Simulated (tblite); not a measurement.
# BP2H4F (SMILES FB(P)P) at GFN2-xTB

Aim: the response to a field of BP2H4F. 

The calculation is run with tblite 0.8.0.

18 further runs of the same task are left out: 18 set aside as unsound or not needed.

## Step 1: The system as given

BP2H4F has 8 atoms, charge 0, and is taken as a singlet. As SMILES, `FB(P)P`. The shape is that of a GFN2-xTB optimisation. This is one conformer, not always the lowest.

Bond lengths: F1–B2 1.324 Å, B2–P3 1.904 Å, B2–P4 1.904 Å, P3–H5 1.382 Å, P3–H6 1.382 Å, P4–H7 1.381 Å, P4–H8 1.380 Å. Angles: F1–B2–P3 117.1°, F1–B2–P4 117.0°, P3–B2–P4 124.7°, B2–P3–H5 98.6°, B2–P3–H6 97.1°, B2–P4–H7 98.6°, B2–P4–H8 97.2°, H5–P3–H6 95.0°, H7–P4–H8 95.0°.

## Step 2: The response to a field at GFN2-xTB

geom.xyz

```xyz
8

F      0.663340    -0.516750     1.721110
B      0.398890    -0.219700     0.458380
P      0.965460     1.487550    -0.166700
P     -0.185310    -1.644210    -0.661790
H     -0.098720     1.764270    -1.003520
H      0.480510     2.228270     0.894030
H     -1.086750    -0.941410    -1.436960
H     -1.137410    -2.158010     0.195460
```

script.py

```python
# GFN2-xTB finite-field polarizability
import json
import numpy as np
from tblite.interface import Calculator
from tblite.library import ffi
from tblite.interface import symbols_to_numbers

symbols = list(map(str, np.loadtxt("geom.xyz", skiprows=2, usecols=0, dtype=str, ndmin=1)))
numbers = np.array(symbols_to_numbers(symbols))
positions = np.loadtxt("geom.xyz", skiprows=2, usecols=(1, 2, 3), ndmin=2) / 0.52917721

def dipole(field):
    calc = Calculator("GFN2-xTB", numbers, positions, charge=0, uhf=0)
    calc.set("verbosity", 0)
    calc.set("accuracy", 0.01)
    calc.add("electric-field", ffi.new("double[3]", list(field)))
    return calc.singlepoint()

F = 0.001  # field step, atomic units
sp = dipole([0.0, 0.0, 0.0])
alpha = np.array([(dipole(F * v).get('dipole') - dipole(-F * v).get('dipole')) / (2 * F) for v in np.eye(3)])
print(f"E = {sp.get('energy'):.8f} Eh")
print("polarizability tensor (bohr^3)")
for row in alpha:
    print("".join(f"{v:12.4f}" for v in row))
w = np.linalg.eigvalsh((alpha + alpha.T) / 2)
print("principal values", np.round(w, 3), " isotropic %.3f" % w.mean())
out = {k: np.asarray(sp.get(k)).tolist() for k in ("energy", "gradient", "charges", "dipole", "orbital-energies", "orbital-occupations")}
out.update(symbols=symbols, positions=(positions * 0.529177210903).tolist(), alpha=alpha.tolist())
json.dump(out, open("results.json", "w"))
```

On the command line:

```sh
$ python script.py
```

The log of the run:

```text
E = -13.05419450 Eh
polarizability tensor (bohr^3)
     47.6285     11.9146      4.1809
     11.9160     77.0347      2.8144
      4.1808      2.8139     54.5249
principal values [42.622 54.705 81.861]  isotropic 59.729
```

Run time: 0.21 s. Hardware: 1 thread of Intel Xeon at 2.70GHz, shared host.

## Step 3: What came out

At GFN2-xTB:

| quantity | value |
| --- | --- |
| total energy | -13.05419 Eh |
| dipole moment | 2.28 D |
| HOMO energy | -10.61 eV |
| LUMO energy | -7.49 eV |
| HOMO–LUMO gap | 3.13 eV |
| largest force on an atom | 0.017 eV/Å |
| mean static polarisability | 59.7 bohr³ |
